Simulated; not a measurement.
# SnF: one candidate of a structure search, part 3 of 3

Aim: relax a trial structure of SnF and see where it ends.

DFT PBE, scalar-relativistic, plane waves, PAW. The steps go on from the part before.

## Step 4: Final relaxation

The end of the coarse run is made exact in the group found at a tolerance of 0.06 Å and reduced to its primitive cell.

The input, input.yaml:

```yaml
crystal:
  lattice:
    - [1.6470645462, 0.9509331591, 4.3246395088]
    - [-1.6470645462, 0.9509331591, 4.3246395088]
    - [0.0, -1.9018663182, 4.3246395088]
  atoms:
    - { symbol: Sn, position: [0.9569088157, 0.9569088157, 0.9569088157] }
    - { symbol: F, position: [0.7943345643, 0.7943345643, 0.7943345643] }
basis:
  ecutwfc: 420
kpoints:
  mp_grid: { grid: [18, 18, 18] }
hamiltonian:
  xc: pbe
scf:
  occupations: { method: gaussian, width: 0.1 }
output:
  forces: true
  stress: true
  eigenvalues: true
  write_density: true
  write_potential: true
  elf: true
  volumetric_format: npy
relax:
  adjacent_minimum: "off"
  f_tol: 0.01
  max_steps: 80
  cell: { stress_tol: 0.05 }
```

Launch:

```sh
$ dft run input.yaml --threads 1 --pin off --max-ram 2048MiB --backend cpu --events-out ev --progress --plain --runs-dir out
```

Log:

```text
Warning: RAYON_NUM_THREADS=1 ignored (pool sized by the plan → 1); use --threads N
basis.fft_grid_basis auto: the FFT boxes are laid along the combinations [[1, -1, 0], [0, 1, 0], [0, -1, 1]] of the cell's own vectors, 3.294, 4.724 and 3.294 Å long. The dense box has 24×32×24 points. Along the cell's own vectors, as sized, it would have 32×32×32, 1.78 times as many. Of the 6 symmetry operations that the crystal satisfies within crystal.symmetry.tolerance (time reversal apart; of a slab, those that keep its plane) the dense box along the cell's own vectors carries 6, and the one as laid loses 4 of those. basis.fft_grid_basis: typed keeps the cell's own vectors: state it where this run's energies or levels are differenced outside the engine with another run's, or held beside a run that keeps those vectors. Those combinations have planes normal to reciprocal vector 3, as the cell's own vectors have. Each planar average written beside output.write_density, output.write_potential has a row for each plane of the box: 24. The volumetric files lie along those combinations, not along the cell's own vectors: a cube or XSF file states them, and fields.json those of NumPy files.
Engine: dft, aarch64-unknown-linux-gnu
Pseudopotentials: kind: paw
Pseudopotential: Sn, paw, valence charge 14, recommended cutoff 420 eV (normal), Sn.paw
Pseudopotential: F, paw, valence charge 7, recommended cutoff 420 eV (normal), F.paw
Functional definition: PBE
  parameter kappa = 0.804
  parameter beta = 0.06672455060314922
  exchange = pbe_x(kappa = kappa, mu = beta*pi^2/3)
  correlation = pbe_c(beta = beta)
Crystal: 2 atoms, lattice volume = 40.641 Å³
Basis set: ecut = 420 eV, 795 PW (Γ), FFT grids on a1−a2, a2, −a2+a3, exchange–correlation on 48×64×48 points (8 copies of the dense FFT grid, shifted against one another)
Bands: 15, of which v1, the nominal top of the filled ones, is band 11 counted from 1 (10 counted from 0)
Symmetry: 6 space group operations
Space group: R3m (ITA 160), of the structure as read, at distance tolerance 3.4e-5 Å
k-points: 580 of 5832 (time reversal used)
Non-local potential: Sn, projectors of the file, l = 0: 2, l = 1: 2, l = 2: 2, l = 3: 2
Non-local potential: F, projectors of the file, l = 0: 2, l = 1: 2, l = 2: 1
PAW form: soft (Blöchl's): semilocal exchange-correlation on the pseudo side does not see the compensation charge
PAW one-centre angular grid: Sn, 590 points (default); XC on 64 Gauss nodes
PAW one-centre angular grid: F, 110 points (default); XC on 64 Gauss nodes
Initial density: superposition of atomic densities (neutral atoms: chi_scale 0, normalization atom), corrected by the library's trained network
Initial wavefunctions: pseudopotential atomic-orbital guess
Functional: x = pbe(κ = 0.804, μ = 0.2195149727645171), c = pbe(β = 0.06672455060314922)
SCF iter   1: F=—  HF=-6832.747521 eV  |F-HF|=—  |Δ(HF+E_count)|=         —  Δρ=1.72e-3  dr2=1.71e-3  ethr=1.77e-3  ⟨swp⟩=5.1  Hψ=45418  notcnv=0
preconditioner: auto → LDOS  [metal: Δε(μ)=0.011 eV  Ē_g=20.812 eV  σ=0.100 eV  W_gap=0.06  n_scr=14 (ndim 8)  ℏωp=26.7 eV  f_vac=0.051  D(μ)=0.53/eV (n_scr^D=2)  β→1.0]
SCF iter   2: F=—  HF=-6832.746989 eV  |F-HF|=—  |Δ(HF+E_count)|=   5.32e-4  Δρ=1.01e-3  dr2=5.88e-4  ethr=8.15e-6  ⟨swp⟩=2.8  Hψ=21263  notcnv=0
SCF iter   3: F=—  HF=-6832.746861 eV  |F-HF|=—  |Δ(HF+E_count)|=   1.28e-4  Δρ=4.45e-4  dr2=1.06e-4  ethr=2.80e-6  ⟨swp⟩=2.0  Hψ=13934  notcnv=0
SCF iter   4: F=—  HF=-6832.746833 eV  |F-HF|=—  |Δ(HF+E_count)|=   2.81e-5  Δρ=9.83e-5  dr2=5.63e-6  ethr=5.04e-7  ⟨swp⟩=2.5  Hψ=14543  notcnv=0
SCF iter   5: F=—  HF=-6832.746820 eV  |F-HF|=—  |Δ(HF+E_count)|=   1.34e-5  Δρ=2.98e-5  dr2=3.71e-7  ethr=2.68e-8  ⟨swp⟩=2.1  Hψ=13832  notcnv=0
SCF iter   6: F=-6832.746820 eV  HF=-6832.746820 eV  |F-HF|=2.92e-9  |Δ(HF+E_count)|=   8.79e-9  Δρ=5.80e-6  dr2=8.85e-9  ethr=4.76e-10  ⟨swp⟩=10.5  Hψ=61609  notcnv=0
SCF 1 converged in 6 iterations: F = -6832.746820 eV  dr2 = 8.85e-9
relax step   1: F+E_penalty+E_count = -6832.74681962 eV  Δ(F+E_penalty+E_count) = +0.000e0 eV  max|allowed force component| = 4.440e-3 eV/Å  Δτ_max = 0.0000 Å  P = +0.309 GPa  Ω = 40.641 Å³  (6 SCF iters, dr2 threshold 1.00e-7 eV, accepted)
Crystal: 2 atoms, lattice volume = 41.309 Å³
Basis set: ecut = 420 eV, 831 PW (Γ), FFT grids on a1−a2, a2, −a2+a3, exchange–correlation on 48×64×48 points (8 copies of the dense FFT grid, shifted against one another)
Initial density: handed on by an earlier stage of this run
Initial wavefunctions: those handed on with the density
iter 1 solved again at ethr=1.15e-5 eV; its pass at ethr=3.10e-3 eV (dr2=2.42e-3 eV) is discarded
SCF iter   1: F=—  HF=-6832.746102 eV  |F-HF|=—  |Δ(HF+E_count)|=         —  Δρ=2.10e-3  dr2=2.47e-3  ethr=1.15e-5  ⟨swp⟩=1.9  Hψ=60474  notcnv=0
preconditioner: auto → LDOS  [metal: Δε(μ)=0.007 eV  Ē_g=20.754 eV  σ=0.100 eV  W_gap=0.04  n_scr=14 (ndim 8)  ℏωp=26.5 eV  f_vac=0.054  D(μ)=0.53/eV (n_scr^D=2)  β→1.0]
SCF iter   2: F=—  HF=-6832.745687 eV  |F-HF|=—  |Δ(HF+E_count)|=   4.15e-4  Δρ=2.28e-3  dr2=1.34e-3  ethr=1.15e-5  ⟨swp⟩=2.0  Hψ=14780  notcnv=0
SCF iter   3: F=—  HF=-6832.745363 eV  |F-HF|=—  |Δ(HF+E_count)|=   3.25e-4  Δρ=5.57e-4  dr2=9.06e-5  ethr=6.36e-6  ⟨swp⟩=2.0  Hψ=14699  notcnv=0
SCF iter   4: F=—  HF=-6832.745333 eV  |F-HF|=—  |Δ(HF+E_count)|=   3.02e-5  Δρ=7.66e-5  dr2=2.15e-6  ethr=4.32e-7  ⟨swp⟩=2.2  Hψ=11497  notcnv=0
SCF iter   5: F=-6832.745333 eV  HF=-6832.745333 eV  |F-HF|=6.01e-8  |Δ(HF+E_count)|=   5.32e-7  Δρ=2.00e-5  dr2=1.13e-7  ethr=9.52e-10  ⟨swp⟩=8.0  Hψ=68833  notcnv=0
SCF 2 converged in 5 iterations: F = -6832.745333 eV  dr2 = 1.13e-7
relax step   2: F+E_penalty+E_count = -6832.74533298 eV  Δ(F+E_penalty+E_count) = +1.487e-3 eV  max|allowed force component| = 1.284e-2 eV/Å  Δτ_max = 0.0010 Å  P = -0.323 GPa  Ω = 41.309 Å³  energy of the carried Pulay correction = -1.431e-3 eV  (5 SCF iters, dr2 threshold 2.00e-7 eV, rejected (line search))
Crystal: 2 atoms, lattice volume = 40.979 Å³
Basis set: ecut = 420 eV, 819 PW (Γ), FFT grids on a1−a2, a2, −a2+a3, exchange–correlation on 48×64×48 points (8 copies of the dense FFT grid, shifted against one another)
iter 1 solved again at ethr=2.99e-6 eV; its pass at ethr=3.10e-3 eV (dr2=6.29e-4 eV) is discarded
SCF iter   1: F=—  HF=-6832.746737 eV  |F-HF|=—  |Δ(HF+E_count)|=         —  Δρ=1.05e-3  dr2=5.99e-4  ethr=2.99e-6  ⟨swp⟩=2.6  Hψ=57164  notcnv=0
preconditioner: auto → LDOS  [metal: Δε(μ)=0.024 eV  Ē_g=20.777 eV  σ=0.100 eV  W_gap=0.13  n_scr=14 (ndim 8)  ℏωp=26.6 eV  f_vac=0.049  D(μ)=0.53/eV (n_scr^D=2)  β→1.0]
SCF iter   2: F=—  HF=-6832.746632 eV  |F-HF|=—  |Δ(HF+E_count)|=   1.05e-4  Δρ=1.09e-3  dr2=3.00e-4  ethr=2.85e-6  ⟨swp⟩=2.0  Hψ=14782  notcnv=0
SCF iter   3: F=—  HF=-6832.746558 eV  |F-HF|=—  |Δ(HF+E_count)|=   7.41e-5  Δρ=2.71e-4  dr2=2.10e-5  ethr=1.43e-6  ⟨swp⟩=2.0  Hψ=14704  notcnv=0
SCF iter   4: F=—  HF=-6832.746541 eV  |F-HF|=—  |Δ(HF+E_count)|=   1.70e-5  Δρ=3.80e-5  dr2=5.25e-7  ethr=1.00e-7  ⟨swp⟩=2.2  Hψ=11624  notcnv=0
SCF iter   5: F=—  HF=-6832.746542 eV  |F-HF|=—  |Δ(HF+E_count)|=   4.04e-7  Δρ=9.64e-6  dr2=2.73e-8  ethr=2.50e-9  ⟨swp⟩=2.2  Hψ=13541  notcnv=0
SCF iter   6: F=—  HF=-6832.746542 eV  |F-HF|=—  |Δ(HF+E_count)|=  6.46e-10  Δρ=1.52e-6  dr2=8.47e-10  ethr=1.30e-10  ⟨swp⟩=2.0  Hψ=13978  notcnv=0
SCF iter   7: F=—  HF=-6832.746542 eV  |F-HF|=—  |Δ(HF+E_count)|=  4.67e-10  Δρ=5.43e-7  dr2=1.04e-10  ethr=4.03e-12  ⟨swp⟩=2.0  Hψ=14180  notcnv=0
SCF iter   8: F=-6832.746542 eV  HF=-6832.746542 eV  |F-HF|=7.28e-12  |Δ(HF+E_count)|=  5.46e-11  Δρ=1.57e-7  dr2=6.59e-12  ethr=1.00e-12  ⟨swp⟩=6.0  Hψ=36612  notcnv=0
SCF 3 converged in 8 iterations: F = -6832.746542 eV  dr2 = 6.59e-12
relax step   3: F+E_penalty+E_count = -6832.74654151 eV  Δ(F+E_penalty+E_count) = +2.781e-4 eV  max|allowed force component| = 3.986e-3 eV/Å  Δτ_max = 0.0001 Å  P = -0.016 GPa  Ω = 40.979 Å³  energy of the carried Pulay correction = -7.267e-4 eV  (8 SCF iters, accepted)
Initial wavefunctions: pseudopotential atomic-orbital guess (no wavefunctions were taken with the density)
iter 1 solved again at ethr=1.39e-7 eV; its pass at ethr=3.10e-3 eV (dr2=2.92e-5 eV) is discarded
SCF iter   1: F=—  HF=-6832.747340 eV  |F-HF|=—  |Δ(HF+E_count)|=         —  Δρ=7.21e-5  dr2=3.09e-7  ethr=1.39e-7  ⟨swp⟩=3.1  Hψ=68141  notcnv=0
preconditioner: auto → LDOS  [metal: Δε(μ)=0.024 eV  Ē_g=20.782 eV  σ=0.100 eV  W_gap=0.13  n_scr=14 (ndim 8)  ℏωp=26.6 eV  f_vac=0.050  D(μ)=0.53/eV (n_scr^D=2)  β→1.0]
SCF iter   2: F=—  HF=-6832.747328 eV  |F-HF|=—  |Δ(HF+E_count)|=   1.15e-5  Δρ=4.25e-5  dr2=4.00e-7  ethr=1.47e-9  ⟨swp⟩=2.0  Hψ=14786  notcnv=0
SCF iter   3: F=—  HF=-6832.747328 eV  |F-HF|=—  |Δ(HF+E_count)|=   1.06e-7  Δρ=9.85e-6  dr2=1.77e-8  ethr=1.47e-9  ⟨swp⟩=2.0  Hψ=14709  notcnv=0
SCF iter   4: F=—  HF=-6832.747328 eV  |F-HF|=—  |Δ(HF+E_count)|=  4.64e-10  Δρ=1.27e-6  dr2=3.07e-10  ethr=8.43e-11  ⟨swp⟩=2.0  Hψ=14541  notcnv=0
SCF iter   5: F=-6832.747328 eV  HF=-6832.747328 eV  |F-HF|=1.00e-11  |Δ(HF+E_count)|=  1.31e-10  Δρ=1.95e-7  dr2=1.14e-11  ethr=1.00e-12  ⟨swp⟩=4.5  Hψ=43371  notcnv=0
SCF 4 converged in 5 iterations: F = -6832.747328 eV  dr2 = 1.14e-11
relax step   4: F+E_penalty+E_count = -6832.74732804 eV  Δ(F+E_penalty+E_count) = -7.865e-4 eV  max|allowed force component| = 3.968e-3 eV/Å  Δτ_max = 0.0000 Å  P = +0.020 GPa  Ω = 40.979 Å³  stress off target by 3.75e-2 GPa  SCF on the basis re-selected at this cell (its energy is not comparable with the rows above)  (5 SCF iters)
basis re-selected at this cell: Δ(F+E_penalty+E_count) = -7.865e-4 eV, ΔP = +0.037 GPa vs the last step (what re-selecting the basis moved, of the pressure what is left beyond the Pulay correction that the steps carried, after the strain that the cell walked since its last selection, with what the two solves' SCF thresholds leave and, on support functions, any second-order correction that the steps lacked; it is no measure of the basis error at this ecutwfc). This SCF's stress stands 3.75e-2 GPa from its target on what of the cell is left free (relax.cell.stress_tol is 5.00e-2 GPa) and its largest allowed force component is 3.97e-3 eV/Å (relax.f_tol is 1.00e-2 eV/Å): within both
SCF converged after 5 iterations
Free energy (F): -6832.747328 eV
Harris-Foulkes:  -6832.747328 eV  (|F-HF|=1.00e-11)
Internal energy: -6832.744684 eV  (E = F + TS)
E sigma→0 (E₀):  -6832.746006 eV
Entropy (-TS):   -0.002644 eV (-1.322 meV/atom)
Fermi energy:    7.382983 eV
--- Per-component energies (eV) ---
  E_band       = -148.139998
  E_kinetic    = 390.959368
  E_local      = -1521.544824  (includes V_loc(G=0)·N_el)
  E_nonlocal   = 40.675243
  E_hartree    = 778.657729
  E_xc         = -462.205291
  E_vxc        = -197.775419  (∫ρ·V_xc dr)
  E_paw        = -4334.621266  (= ΣΔE_a)
  E_vpaw       = -417.771691  (= ΣTr[D̂ρ^β])
  E_aug_tail   = 0.002042  (compensation charges beyond the density's cutoff)
  E_ewald      = -1724.667684
  E_smearing   = -0.002644  (= −TS)
  E_closure    = -0.000000  (closes the sum)
  Σ components = -6832.747328   (vs F -6832.747328, Δ=0.00e0)
--- Forces (eV/Å), atoms counted from 1 ---
  atom   1  Sn     0.00000000    -0.00000000    -0.00396803
  atom   2  F      0.00000000    -0.00000000     0.00396771
  max |Σ_I F_I| component: 3.19e-7 eV/Å
--- Stress (GPa, compression-positive) ---
        0.037495      -0.000000      -0.000000
       -0.000000       0.037495      -0.000000
       -0.000000      -0.000000      -0.014225
  P = ⅓ Tr σ = 0.0203 GPa (0.203 kbar)
--- Band table (eV; the first three rows and the last of 580) ---
  k-point 0: bands = ["-16.0597", "-14.1901", "-14.1901", "-14.1043", "-14.1043", "-13.9529", "-1.3128", "1.3317", "3.5529", "3.5529", "10.8392", "14.5233", "15.2829", "15.2829", "19.5956"]
  k-point 1: bands = ["-16.0557", "-14.1909", "-14.1852", "-14.1068", "-14.1049", "-13.9493", "-1.2727", "1.3571", "3.5312", "3.5471", "10.8331", "14.6116", "14.8199", "15.0924", "18.9188"]
  k-point 2: bands = ["-16.0444", "-14.1935", "-14.1712", "-14.1139", "-14.1066", "-13.9388", "-1.1523", "1.4300", "3.4705", "3.5303", "10.8036", "13.7257", "14.6190", "14.8662", "18.2712"]
  k-point 579: bands = ["-15.9689", "-14.1902", "-14.1902", "-14.1020", "-14.1020", "-14.0295", "-2.4565", "3.5012", "3.5012", "4.0118", "7.5693", "15.5384", "15.5384", "18.7752", "19.5888"]
--- Relaxed structure (3 steps of the walk, 2 accepted, 1 SCFs on fresh bases) ---
  F+E_penalty+E_count = -6832.74732804 eV   max|allowed force component| = 3.968e-3 eV/Å   (the final SCF, on the basis selected at the relaxed cell)
  cell:  # Å, volume = 40.9787 Å³
    - [1.6539620977444254, 0.9549154623621818, 4.324301774632631]
    - [-1.6539620977444254, 0.9549154623621818, 4.324301774632631]
    - [-8.912010507857703e-34, -1.9098309247243643, 4.324301774632631]
  atoms:
    - { symbol: Sn, position: [0.956918809125141, 0.956918809125141, 0.956918809125141] }
    - { symbol: F, position: [0.7943245708748589, 0.7943245708748589, 0.7943245708748587] }
```

Run time: 3.1 min. Hardware: 1 thread of Arm Neoverse V1, shared host; peak memory 0.69 GiB.

The steps of the relaxation:

| step | energy from step 1 (eV/cell) | largest force component (eV/Å) | pressure (GPa) | volume (Å³) |
| --- | --- | --- | --- | --- |
| 1 | 0.0000 | 0.0044 | 0.31 | 40.64 |
| 2 | 0.0015 | 0.0128 | -0.32 | 41.31 |
| 3 | 0.0003 | 0.0040 | -0.02 | 40.98 |
| 4 | -0.0005 | 0.0040 | 0.02 | 40.98 |

Step 1 is the start. Step 4 repeats the geometry before it on a plane-wave basis chosen anew for that cell, so its energy need not be comparable with the rows above. Step 2 was tried and not accepted.

Lengths and angles in the start's conventional setting:

|  | before | after | change |
| --- | --- | --- | --- |
| a (Å) | 3.294 | 3.308 | +0.4 % |
| b (Å) | 3.294 | 3.308 | +0.4 % |
| c (Å) | 12.974 | 12.973 | 0.0 % |
| volume (Å³/atom) | 20.32 | 20.49 | +0.8 % |
| shortest distance (Å) | 2.109 | 2.109 | 0.0 % |
| space group (0.01 Å) | R3m | R3m | same |

The run keeps the 6 symmetry operations of the start, so it could not have lowered the symmetry.

The maps below are laid out on this run's own conventional cell (a, b, c = 3.308, 3.308, 12.973 Å).

Density in a lattice plane of the grid's cell (edges 3.31 and 12.97 Å, at 0.000 of the third edge), which holds Sn and F.

Ten even steps from ' ' (0.01 e/Å³) to '@' (14.90 e/Å³):
```
@@::      ::
..          
            
%%..      ..
..          
            
            
            
            
            
            
            
            
            
            
            
            
            
            
::          
```
Columns run along the first of these edges and rows up along the second, over one cell in 6 and 20 even steps from the bottom left corner. Atoms in the plane (fractional): Sn at (0.00, 0.96), F at (0.00, 0.79).

ELF in the same plane.

Values, 12 rows by 6 columns:
```
0.10 0.26 0.32 0.33 0.32 0.27
0.77 0.72 0.20 0.01 0.20 0.72
0.79 0.68 0.14 0.02 0.14 0.68
0.13 0.25 0.37 0.36 0.36 0.25
0.26 0.34 0.32 0.31 0.32 0.34
0.01 0.03 0.19 0.35 0.19 0.03
0.01 0.02 0.12 0.23 0.12 0.02
0.28 0.37 0.37 0.34 0.37 0.37
0.31 0.36 0.32 0.31 0.32 0.36
0.01 0.03 0.19 0.35 0.19 0.03
0.10 0.05 0.12 0.30 0.13 0.05
0.13 0.32 0.36 0.27 0.36 0.33
```
Columns run along the first of these edges and rows up along the second, over one cell in 6 and 12 even steps from the bottom left corner. Atoms in the plane (fractional): Sn at (0.00, 0.96), F at (0.00, 0.79).

Both are smooth fields of the valence electrons: close to the nuclei they are not physical.

Maxima of ELF outside the ion cores: 0.83 in the shell around F, 0.6 Å from F; 0.82 beside F, off the lines to its neighbours, 0.6 Å from F; 0.47 beside Sn, off the lines to its neighbours, 1.4 Å from Sn.

## Step 5: Changing settings: xc lda

The input, input.yaml:

```yaml
crystal:
  lattice:
    - [1.6539620977, 0.9549154624, 4.3243017746]
    - [-1.6539620977, 0.9549154624, 4.3243017746]
    - [0.0, -1.9098309247, 4.3243017746]
  atoms:
    - { symbol: Sn, position: [0.9569188091, 0.9569188091, 0.9569188091] }
    - { symbol: F, position: [0.7943245709, 0.7943245709, 0.7943245709] }
basis:
  ecutwfc: 420
kpoints:
  mp_grid: { grid: [18, 18, 18] }
hamiltonian:
  xc: lda
scf:
  occupations: { method: gaussian, width: 0.1 }
output:
  forces: true
  eigenvalues: true
  stress: true
```

Launch:

```sh
$ dft run input.yaml --threads 1 --pin off --max-ram 2048MiB --backend cpu --events-out ev --progress --plain --runs-dir out
```

Log, cut to the lines that bear on the results:

```text
Warning: RAYON_NUM_THREADS=1 ignored (pool sized by the plan → 1); use --threads N
[...]
[... 3 set-up lines as earlier in the session ...]
Functional definition: SPW92
[...]
Crystal: 2 atoms, lattice volume = 40.979 Å³
Basis set: ecut = 420 eV, 819 PW (Γ), FFT grids on a1−a3, a2−a3, a3
[...]
  atom   2  F      0.00000000     0.00000000     0.23722390
[...]
--- Stress (GPa, compression-positive) ---
       -3.980778      -0.000000      -0.000000
       -0.000000      -3.980778      -0.000000
       -0.000000      -0.000000      -7.601623
  P = ⅓ Tr σ = -5.1877 GPa (-51.877 kbar)
--- Band table (eV; the first three rows and the last of 580) ---
  k-point 0: bands = ["-16.1158", "-14.4454", "-14.4454", "-14.3487", "-14.3487", "-14.1556", "-1.7528", "0.8703", "3.1563", "3.1563", "10.3592", "13.8366", "14.7352", "14.7352", "19.3082"]
[...]
```

It took 31 s on 1 thread of Arm Neoverse V1, shared host; peak memory 0.63 GiB.

```csv
run,ending,energy change,pressure (GPa),gap (eV),force (eV/Å),cycles,time
step 4,converged,-,0.0,0.00,0.00,-,3.1 min
variant,converged,not comparable,-5.2,0.00,0.24,6,31 s
```

A change of functional puts the total energy on another scale; the pressure goes from 0.0 to -5.2 GPa and the largest force goes from 0.00 to 0.24 eV/Å. At this fixed cell a lower pressure means that this functional prefers a smaller volume than the reference.

## Step 6: Results

This closing draws on all 3 parts. Changes of volume or cell count from the first structure of part 1.

| quantity | value |
| --- | --- |
| symmetry at the end (tolerance 0.05 Å) | space group R3m (No. 160) |
| conventional cell | a = 3.308 Å, b = 3.308 Å, c = 12.973 Å, α = 90.00°, β = 90.00°, γ = 120.00° |
| volume | 20.49 Å³/atom |
| energy over the elements (uncorrected; H, N, O, F and Cl as molecules), grey Sn | -1.47 eV/atom |
| gap on the mesh | none (metal) |

**Reading.** The space group R3m (No. 160) is kept, and the volume per atom grows by 26.2 % from the first guess. A negative formation energy is needed for stability but isn't enough; other structures and compounds were not set against it here. No finished test with a distortion of lower symmetry is shown, so the end may be a saddle point. The final runs have no spin polarisation, so no magnetic state was tried and one may lie lower.
